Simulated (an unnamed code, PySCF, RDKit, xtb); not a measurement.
# Which structure has the formula Si2H2ClOF?, part 2 of 2

Given the formula Si2H2ClOF and nothing else, which arrangement of the atoms is the most stable in the gas at 298.15 K, and what are its properties?

xtb, the unnamed code and PySCF; isolated molecules. Earlier steps stand in the parts before.

## (11) c550a at CCSD(T)/def2-SVP

input.yaml reads:

```yaml
crystal:
  periodic: [false, false, false]
  atoms:
    - symbol: Cl
      position_ang: [3.241807, 0.925338, -0.729118]
    - symbol: F
      position_ang: [-2.058312, 0.342033, -0.204604]
    - symbol: O
      position_ang: [0.217752, 1.042279, -1.171942]
    - symbol: Si
      position_ang: [-1.425496, 1.155843, -1.510484]
    - symbol: Si
      position_ang: [1.331731, 0.437522, -0.061398]
    - symbol: H
      position_ang: [1.117880, 1.080969, 1.267016]
    - symbol: H
      position_ang: [1.220640, -1.048300, 0.005122]
basis:
  gaussian:
    orbitals: def2-SVP
correlation:
  method: ccsd_t
  frozen_orbitals: {Si: 5, Cl: 5, H: 0, O: 1, F: 1}
```

Started as:

```sh
dft run input.yaml --threads 1 --pin off --max-ram 2610MiB --events-out events.jsonl --progress --plain --runs-dir runs
```

The log of the run, cut to the lines that bear on the results:

```text
Warning: RAYON_NUM_THREADS=1 ignored (pool sized by the plan → 1); use --threads N
Functional definition: HF
  name "HF"
[...]
848 factors; integrals over basis functions are off by at most 1.2e-3 eV
[...]
mean field -32994.71574299 eV, -1212.5334389333 hartree, gradient 1.9e-6 eV, S^2 0.000000; 0 other end points of the search recorded, 0 dependent functions left out
17 core orbitals not correlated: weight in the atoms' cores, before any rotation towards them, 1.000 or more for the frozen orbitals, at most 0.000 for the correlated occupied ones
reference -32994.71574299 eV, -1212.5334389333 hartree; 15, 15 occupied and 60, 60 virtual orbitals, 848 factors
second order -18.24148475 eV of doubles, -0.00000000 eV of singles
cycle   1  -18.68709963 eV  change   -4.5e-1 eV  update   1.2e-1
[...]
cycle  10  -19.32118514 eV  change   -2.7e-6 eV  update   9.5e-6
perturbative correction -0.43117048 eV, -0.0158452229 hartree
Total energy: -33014.46809861 eV, -1213.2593246137 hartree
```

Wall time 4.2 s (1 thread of Intel Xeon 6975P-C (Granite Rapids), shared host).

For c755a the log finds that unrestricted Hartree-Fock orbitals lie lower, a sign to watch the closed-shell reference there.

## (12) The ranking

Energies in kcal/mol from c088a; G adds the thermal terms to the CCSD(T)/def2-SVP + MP2/def2-TZVPP - MP2/def2-SVP energy. The columns left of the relaxed level are at the tight-binding geometries.

| label | SMILES | spin | GFN2-xTB | HF/STO-3G | r2SCAN-D4/def2-SVP | BLYP-D3(BJ)/def2-SVP | HF/def2-SVP | MP2/def2-SVP | CCSD(T)/def2-SVP + MP2/def2-TZVPP - MP2/def2-SVP | G | share at equilibrium | T1 |
| --- | --- | --- | --- | --- | --- | --- | --- | --- | --- | --- | --- | --- |
| c088a | F[SiH2]O[Si]Cl | singlet | 0.0 | 0.0 | 0.0 | 0.0 | 0.0 | 0.0 | 0.0 | 0.0 | 55.0 % | 0.015 |
| c550a | F[Si]O[SiH2]Cl | singlet | 3.2 | 4.1 | 0.6 | 1.4 | 0.5 | -0.3 | 0.7 | 0.1 | 45.0 % | 0.014 |
| c755a | F[Si@H](Cl)O[SiH] | singlet | 14.0 | 24.2 | 13.9 | 15.1 | 12.3 | 12.6 | 13.0 | 12.0 | < 0.1 % | 0.014 |

Lowest found: c088a, `F[SiH2]O[Si]Cl`, a singlet of point group Cs. Bond lengths: F2–Si4 1.632 Å, O3–Si4 1.686 Å, Cl1–Si5 2.162 Å, O3–Si5 1.677 Å, Si4–H6 1.489 Å, Si4–H7 1.489 Å. Angles: F2–Si4–O3 106.7°, Si4–O3–Si5 143.7°, Cl1–Si5–O3 100.6°, F2–Si4–H6 108.1°, F2–Si4–H7 108.1°, O3–Si4–H6 109.8°, O3–Si4–H7 109.8°, H6–Si4–H7 114.1°.

```xyz
7

Cl   -1.9520   -2.9599    3.3564
F    -0.5372   -1.4764   -1.4058
O    -0.2108   -2.6206    0.9751
Si   -1.3025   -1.7811    0.0033
Si   -0.0129   -3.3390    2.4777
H    -2.4830   -2.6415   -0.2868
H    -1.6420   -0.4772    0.6379
```

## (13) Density, orbitals and dipole (PBE0/def2-TZVPD)

input.yaml reads:

```yaml
basis:
  gaussian:
    orbitals: def2-TZVPD
crystal:
  periodic: [false, false, false]
  atoms:
    - {symbol: Cl, position_ang: [-1.951976, -2.959874, 3.356396]}
    - {symbol: F, position_ang: [-0.537151, -1.476376, -1.405819]}
    - {symbol: O, position_ang: [-0.210805, -2.620564, 0.975095]}
    - {symbol: Si, position_ang: [-1.302534, -1.781052, 0.003314]}
    - {symbol: Si, position_ang: [-0.012923, -3.338983, 2.477670]}
    - {symbol: H, position_ang: [-2.482969, -2.641509, -0.286846]}
    - {symbol: H, position_ang: [-1.641957, -0.477169, 0.637904]}
hamiltonian:
  xc: pbe0
output: {forces: true, orbitals: {seedname: orbitals}}
```

Started as:

```sh
dft run input.yaml --threads 1 --pin off --max-ram 2610MiB --events-out events.jsonl --progress --plain --runs-dir runs
```

The log of the run, cut to the lines that bear on the results:

```text
Warning: RAYON_NUM_THREADS=1 ignored (pool sized by the plan → 1); use --threads N
Functional definition: PBE0
  name "PBE0"
[...]
1383 factors; their error is unknown
[...]
mean field -33066.53564491 eV, -1215.1727716477 hartree, gradient 5.9e-5 eV, S^2 0.000000; 0 other end points of the search recorded, 0 dependent functions left out
[...]
reference -33066.53569361 eV, -1215.1727734374 hartree; 32, 32 occupied and 198, 198 virtual orbitals, 1383 factors
Total energy: -33066.53569361 eV, -1215.1727734374 hartree
Atom 0 at    -1.951976    -2.959874     3.356396 Å, force     0.574063    -0.121199    -0.239209 eV/Å
Atom 1 at    -0.537151    -1.476376    -1.405819 Å, force    -0.621043    -0.259937     1.173136 eV/Å
Atom 2 at    -0.210805    -2.620564     0.975095 Å, force    -0.539806     0.039881     0.398666 eV/Å
Atom 3 at    -1.302534    -1.781052     0.003314 Å, force     1.043933    -0.294714    -0.259659 eV/Å
Atom 4 at    -0.012923    -3.338983     2.477670 Å, force    -0.785664     0.704664    -0.934741 eV/Å
Atom 5 at    -2.482969    -2.641509    -0.286846 Å, force     0.239390     0.159197     0.013572 eV/Å
Atom 6 at    -1.641957    -0.477169     0.637904 Å, force     0.089126    -0.227892    -0.151764 eV/Å
Dipole moment:     0.009191    -0.038829     0.082255 e Å
```

It took 8.7 s on 1 thread of Intel Xeon 6975P-C (Granite Rapids), shared host; peak memory 0.66 GiB.

## (14) Frequencies after a tight-binding relaxation (GFN2-xTB)

start.xyz reads:

```xyz
7
c088a
Cl    -1.951976    -2.959874     3.356396
F     -0.537151    -1.476376    -1.405819
O     -0.210805    -2.620564     0.975095
Si    -1.302534    -1.781052     0.003314
Si    -0.012923    -3.338983     2.477670
H     -2.482969    -2.641509    -0.286846
H     -1.641957    -0.477169     0.637904
```

Started as:

```sh
xtb start.xyz --gfn 2 --ohess tight
```

The log of the run, cut to the lines that bear on the results:

```text
* xtb version 6.7.1
[...]
          :  # basis functions                  40          :
[...]
          :  # electrons                        30          :
[...]
          :  Hamiltonian                  GFN2-xTB          :
[...]
          :  net charge                          0          :
          :  unpaired electrons                  0          :
[...]
   *** convergence criteria satisfied after 16 iterations ***
[...]
   *** GEOMETRY OPTIMIZATION CONVERGED AFTER 12 ITERATIONS ***
[...]
   *** convergence criteria satisfied after 3 iterations ***
[...]
         ::                     SUMMARY                     ::
         :::::::::::::::::::::::::::::::::::::::::::::::::::::
         :: total energy             -18.014863313381 Eh    ::
         :: gradient norm              0.000039728950 Eh/a0 ::
         :: HOMO-LUMO gap              3.198893491156 eV    ::
         ::.................................................::
         :: SCC energy               -18.081887118465 Eh    ::
         :: -> isotropic ES            0.057328777923 Eh    ::
         :: -> anisotropic ES         -0.005303476443 Eh    ::
         :: -> anisotropic XC         -0.006820476130 Eh    ::
         :: -> dispersion             -0.005502493845 Eh    ::
         :: repulsion energy           0.067023805084 Eh    ::
         :: add. restraining           0.000000000000 Eh    ::
         :: total charge               0.000000000000 e     ::
         :::::::::::::::::::::::::::::::::::::::::::::::::::::
[...]
        15        2.0000           -0.3813721             -10.3777 (HOMO)
        16                         -0.2638148              -7.1788 (LUMO)
[...]
     #   Z          covCN         q      C6AA      α(0)
     1  17 Cl       0.803    -0.277   107.865    15.888
     2   9 F        0.705    -0.279    12.093     4.106
     3   8 O        1.540    -0.412    21.165     6.206
     4  14 Si       3.377     0.601   106.389    20.425
     5  14 Si       1.631     0.499   181.067    28.622
     6   1 H        0.922    -0.066     4.506     3.320
     7   1 H        0.922    -0.066     4.506     3.320
[...]
          | TOTAL ENERGY              -18.014863313402 Eh   |
          | TOTAL ENTHALPY            -17.981464270255 Eh   |
          | TOTAL FREE ENERGY         -18.023083429953 Eh   |
          | GRADIENT NORM               0.000039338222 Eh/α |
[...]
```

## (15) Electronic excitations (TD-B3LYP/def2-SVPD)

An in-house driver calls PySCF's response routines at TD-B3LYP/def2-SVPD; it has no typed input.

The log of the run:

```text
coarse grid: 8288 points
cycle   1  E = -1214.9207352790  dE =  2.888e-01  |g| = 9.211e-01  |ddm| = 3.291e+00
cycle   2  E = -1214.3522368239  dE =  5.685e-01  |g| = 1.904e+00  |ddm| = 2.395e+00
cycle   3  E = -1215.0746366053  dE = -7.224e-01  |g| = 2.334e-01  |ddm| = 1.624e+00
cycle   4  E = -1215.0863584420  dE = -1.172e-02  |g| = 1.025e-01  |ddm| = 3.654e-01
cycle   5  E = -1215.0883639315  dE = -2.005e-03  |g| = 2.373e-02  |ddm| = 9.800e-02
cycle   6  E = -1215.0884864229  dE = -1.225e-04  |g| = 5.831e-03  |ddm| = 3.574e-02
cycle   7  E = -1215.0884939982  dE = -7.575e-06  |g| = 1.683e-03  |ddm| = 8.749e-03
final grid: 69160 points
cycle   8  E = -1215.2342569545  dE = -4.537e-06  |g| = 3.401e-03  |ddm| = 2.136e-02
cycle   9  E = -1215.2342529638  dE =  3.991e-06  |g| = 5.809e-03  |ddm| = 7.343e-03
cycle  10  E = -1215.2342590049  dE = -6.041e-06  |g| = 5.736e-04  |ddm| = 4.644e-03
cycle  11  E = -1215.2342590750  dE = -7.003e-08  |g| = 1.723e-04  |ddm| = 7.536e-04
cycle  12  E = -1215.2342590799  dE = -4.973e-09  |g| = 3.387e-05  |ddm| = 1.550e-04
cycle  13  E = -1215.2342590802  dE = -2.733e-10  |g| = 4.166e-06  |ddm| = 5.362e-05
converged SCF energy = -1215.2342590802

Static polarisability (au): isotropic 71.575, principal 59.697 75.293 79.736

Singlet excitations
state   eV       nm        f      main configurations
  1   4.4635    277.8   0.04318   H->L 0.97
  2   5.1559    240.5   0.00143   H-1->L 0.99
  3   5.7240    216.6   0.01678   H-2->L 0.93
  4   6.0953    203.4   0.02307   H-3->L 0.95
  5   6.7187    184.5   0.12295   H->L+1 0.57, H->L+2 0.38
  6   6.7794    182.9   0.01566   H-4->L 0.97
  7   6.9814    177.6   0.14630   H->L+2 0.41, H->L+3 0.27, H->L+1 0.25
  8   7.1378    173.7   0.18312   H->L+3 0.70, H->L+2 0.14

Triplet excitations (Tamm-Dancoff, eV): 2.8332 5.0106 5.0883
```

The roots found:

| excited state | energy (eV) | strength |
| --- | --- | --- |
| 1 | 4.463 | 0.0432 |
| 2 | 5.156 | 0.0014 |
| 3 | 5.724 | 0.0168 |
| 4 | 6.095 | 0.0231 |
| 5 | 6.719 | 0.1230 |
| 6 | 6.779 | 0.0157 |
| 7 | 6.981 | 0.1463 |
| 8 | 7.138 | 0.1831 |

## (16) NMR shieldings (GIAO PBE0/pcSseg-1)

An in-house driver calls PySCF's response routines at GIAO PBE0/pcSseg-1; it has no typed input.

The log of the run:

```text
coarse grid: 8288 points
cycle   1  E = -1214.7952675084  dE =  2.934e-01  |g| = 9.097e-01  |ddm| = 2.506e+00
cycle   2  E = -1214.4427818650  dE =  3.525e-01  |g| = 1.636e+00  |ddm| = 1.581e+00
cycle   3  E = -1214.9397839766  dE = -4.970e-01  |g| = 2.038e-01  |ddm| = 1.060e+00
cycle   4  E = -1214.9483645738  dE = -8.581e-03  |g| = 7.389e-02  |ddm| = 2.164e-01
cycle   5  E = -1214.9492484914  dE = -8.839e-04  |g| = 1.682e-02  |ddm| = 5.365e-02
cycle   6  E = -1214.9493010654  dE = -5.257e-05  |g| = 4.684e-03  |ddm| = 1.767e-02
cycle   7  E = -1214.9493046716  dE = -3.606e-06  |g| = 1.367e-03  |ddm| = 4.844e-03
final grid: 69160 points
cycle   8  E = -1214.9914976583  dE = -9.329e-06  |g| = 8.045e-03  |ddm| = 9.627e-03
cycle   9  E = -1214.9914735560  dE =  2.410e-05  |g| = 1.369e-02  |ddm| = 1.224e-02
cycle  10  E = -1214.9915078539  dE = -3.430e-05  |g| = 1.013e-03  |ddm| = 8.391e-03
cycle  11  E = -1214.9915080120  dE = -1.582e-07  |g| = 2.489e-04  |ddm| = 7.737e-04
cycle  12  E = -1214.9915080273  dE = -1.527e-08  |g| = 3.560e-05  |ddm| = 2.704e-04
cycle  13  E = -1214.9915080275  dE = -1.476e-10  |g| = 1.555e-05  |ddm| = 2.875e-05
converged SCF energy = -1214.9915080275

GIAO shielding tensors (ppm)
atom      isotropic    diamagn.    paramagn.     s11        s22        s33       span
  0 Cl     464.089    1148.229    -684.141    -93.738    559.934    926.069   1019.807
  1 F      347.400     472.059    -124.659    264.298    377.015    400.887    136.589
  2 O       74.289     397.788    -323.499    -70.966    141.263    152.569    223.535
  3 Si     374.399     876.913    -502.514    346.708    384.081    392.408     45.700
  4 Si     211.332     873.378    -662.046    -79.211    285.533    427.673    506.884
  5 H       25.785      26.645      -0.860     22.121     24.965     30.268      8.147
  6 H       25.785      30.168      -4.383     22.121     24.967     30.267      8.146
```

Isotropic shieldings, averaged over atoms that the bond graph makes equivalent (absolute, not shifts):

| atoms | shielding (ppm) |
| --- | --- |
| Cl1 | 464.1 |
| F2 | 347.4 |
| O3 | 74.3 |
| Si4 | 374.4 |
| Si5 | 211.3 |
| H6, H7 | 25.78 |

## (17) The cation at the same geometry (PBE0/def2-TZVPD)

input.yaml: that of step 13 with these lines changed.

```diff
@@ -1,4 +1 @@
-basis:
-  gaussian:
-    orbitals: def2-TZVPD
 crystal:
@@ -13,4 +10,6 @@
     - {symbol: H, position_ang: [-1.641957, -0.477169, 0.637904]}
-hamiltonian:
-  xc: pbe0
-output: {forces: true, orbitals: {seedname: orbitals}}
+basis:
+  gaussian: {orbitals: def2-TZVPD}
+total_charge: 1
+magnetization: {spin_polarized: true, initial_magnetization: 1}
+hamiltonian: {xc: pbe0}
```

Started as:

```sh
dft run input.yaml --threads 1 --pin off --max-ram 2610MiB --events-out events.jsonl --progress --plain --runs-dir runs
```

The log of the run:

```text
Warning: RAYON_NUM_THREADS=1 ignored (pool sized by the plan → 1); use --threads N
[... 2 set-up lines as earlier in the session ...]
  parameter a = 0.25
  parameter kappa = 0.804
  parameter beta = 0.06672455060314922
  exchange = (1 - a)*pbe_x(kappa = kappa, mu = beta*pi^2/3) + a*exact_x
  correlation = pbe_c(beta = beta)
1383 factors; their error is unknown
mean field evaluation 1: about -33041.2403 eV, gradient 6.7e1 eV
mean field evaluation 2: about -32909.5698 eV, gradient 1.7e2 eV
mean field evaluation 4: about -33055.5311 eV, gradient 1.5e1 eV
mean field evaluation 8: about -33056.4060 eV, gradient 2.7e-1 eV
mean field evaluation 16: about -33056.4613 eV, gradient 6.8e-4 eV
mean field evaluation 32: about -33055.0438 eV, gradient 2.1e0 eV
mean field -33056.46126478 eV, -1214.8025450064 hartree, gradient 3.6e-5 eV, S^2 0.758537; 3 other end points of the search recorded, 0 dependent functions left out
reference -33056.46131280 eV, -1214.8025467711 hartree; 32, 31 occupied and 198, 199 virtual orbitals, 1383 factors
Total energy: -33056.46131280 eV, -1214.8025467711 hartree
```

Run time: 21 s. Hardware: 1 thread of Intel Xeon 6975P-C (Granite Rapids), shared host; peak memory 0.79 GiB.

Difference from the parent: 10.07 eV.

## (18) The anion at the same geometry (PBE0/def2-TZVPD)

input.yaml: that of step 17 with these lines changed.

```diff
@@ -11,5 +11,11 @@
 basis:
-  gaussian: {orbitals: def2-TZVPD}
-total_charge: 1
-magnetization: {spin_polarized: true, initial_magnetization: 1}
-hamiltonian: {xc: pbe0}
+  gaussian:
+    orbitals: def2-TZVPD
+hamiltonian:
+  xc: {name: PBE0}
+magnetization:
+  spin_polarized: true
+  initial_magnetization: 1
+scf:
+  lower_state_search: "off"
+total_charge: -1
```

Started as:

```sh
dft run input.yaml --threads 1 --pin off --max-ram 2610MiB --events-out events.jsonl --progress --plain --runs-dir runs
```

The log of the run, cut to the lines that bear on the results:

```text
Warning: RAYON_NUM_THREADS=1 ignored (pool sized by the plan → 1); use --threads N
[... 2 set-up lines as earlier in the session ...]
[...]
1383 factors; their error is unknown
[...]
mean field -33067.29119564 eV, -1215.2005376249 hartree, gradient 8.2e-6 eV, S^2 0.760760; 0 other end points of the search recorded, 0 dependent functions left out
reference -33067.29124067 eV, -1215.2005392795 hartree; 33, 32 occupied and 197, 198 virtual orbitals, 1383 factors
Total energy: -33067.29124067 eV, -1215.2005392795 hartree
Checks for a lower state left out: stability, starts, cluster_reference, orbital_swaps, neighbouring_geometries, increment
```

Wall time 9 s (1 thread of Intel Xeon 6975P-C (Granite Rapids), shared host); peak memory 0.69 GiB.

Parent less the species with the added electron: 0.76 eV.

## (19) The triplet at the same geometry (PBE0/def2-TZVPD)

input.yaml reads:

```yaml
crystal:
  periodic: [false, false, false]
  atoms:
    - symbol: Cl
      position_ang: [-1.951976, -2.959874, 3.356396]
    - symbol: F
      position_ang: [-0.537151, -1.476376, -1.405819]
    - symbol: O
      position_ang: [-0.210805, -2.620564, 0.975095]
    - symbol: Si
      position_ang: [-1.302534, -1.781052, 0.003314]
    - symbol: Si
      position_ang: [-0.012923, -3.338983, 2.477670]
    - symbol: H
      position_ang: [-2.482969, -2.641509, -0.286846]
    - symbol: H
      position_ang: [-1.641957, -0.477169, 0.637904]
basis:
  gaussian:
    orbitals: def2-TZVPD
magnetization:
  spin_polarized: true
  initial_magnetization: 2
hamiltonian:
  xc: {name: PBE0}
```

Started as:

```sh
dft run input.yaml --threads 1 --pin off --max-ram 2610MiB --events-out events.jsonl --progress --plain --runs-dir runs
```

The log of the run, cut to the lines that bear on the results:

```text
Warning: RAYON_NUM_THREADS=1 ignored (pool sized by the plan → 1); use --threads N
[... 7 set-up lines as earlier in the session ...]
1383 factors; their error is unknown
mean field evaluation 1: about -33057.5895 eV, gradient 4.4e1 eV
mean field evaluation 2: about -33023.4427 eV, gradient 9.5e1 eV
mean field evaluation 4: about -33063.6020 eV, gradient 7.7e0 eV
mean field evaluation 8: about -33063.7827 eV, gradient 1.3e-1 eV
mean field evaluation 16: about -33063.8369 eV, gradient 4.5e-4 eV
mean field -33063.83686292 eV, -1215.0735932388 hartree, gradient 7.1e-5 eV, S^2 2.003238; 0 other end points of the search recorded, 0 dependent functions left out
reference -33063.83691049 eV, -1215.0735949870 hartree; 33, 31 occupied and 197, 199 virtual orbitals, 1383 factors
Total energy: -33063.83691049 eV, -1215.0735949870 hartree
```

Wall time 11 s (1 thread of Intel Xeon 6975P-C (Granite Rapids), shared host); peak memory 0.79 GiB.

It lies 2.70 eV above the singlet.

## (20) Summary of results

The summary covers parts 1 to 2.

```
                                                       quantity                                                                                          value
                                         lowest structure found                                                                    F[SiH2]O[Si]Cl, singlet, Cs
                                                  next finalist                                              F[Si]O[SiH2]Cl, singlet, 0.1 kcal/mol higher in G
                      share at equilibrium, among the finalists                                                                                         55.0 %
                                                         funnel  75 starts, 56 minima at GFN2-xTB, 14 screening runs (2 of them triplets), 5 relaxed, 3 ranked
harmonic wavenumbers, lowest and highest (BLYP-D3(BJ)/def2-SVP)                                                                               36 and 2228 cm⁻¹
                            rotational constants, same geometry                                                                  0.1982, 0.03817, 0.03239 cm⁻¹
                                dipole moment (PBE0/def2-TZVPD)                                                                                         0.44 D
                                  HOMO energy (PBE0/def2-TZVPD)                                                                                       -7.97 eV
                                  LUMO energy (PBE0/def2-TZVPD)                                                                                       -2.55 eV
                                HOMO–LUMO gap (PBE0/def2-TZVPD)                                                                                        5.42 eV
                         lowest excitation (TD-B3LYP/def2-SVPD)                                                                            4.46 eV (f = 0.043)
                   strongest of the states computed, same level                                                                            7.14 eV (f = 0.183)
            lowest triplet excitation, same level, Tamm-Dancoff                                                                                        2.83 eV
                                     vertical ionisation energy                                                                                       10.07 eV
                                     vertical electron affinity                                                                                        0.76 eV
                                  vertical triplet less singlet                                                                                       +2.70 eV
```

`F[SiH2]O[Si]Cl` comes out lowest. Its margin of 0.1 kcal/mol is inside the likely error of CCSD(T)/def2-SVP + MP2/def2-TZVPP - MP2/def2-SVP with harmonic terms (about 1 kcal/mol), so the order of the first two is not settled. GFN2-xTB, HF/STO-3G, r2SCAN-D4/def2-SVP, BLYP-D3(BJ)/def2-SVP and HF/def2-SVP already put its bonding pattern lowest among the structures in one piece; MP2/def2-SVP favours the singlet F[Si]O[SiH2]Cl. One minimum inside the window was never screened. The search is not exhaustive (a finite list of starts, one conformer a finalist), so a lower isomer can't be ruled out. Patterns outside the rules of the enumeration were met only by chance.
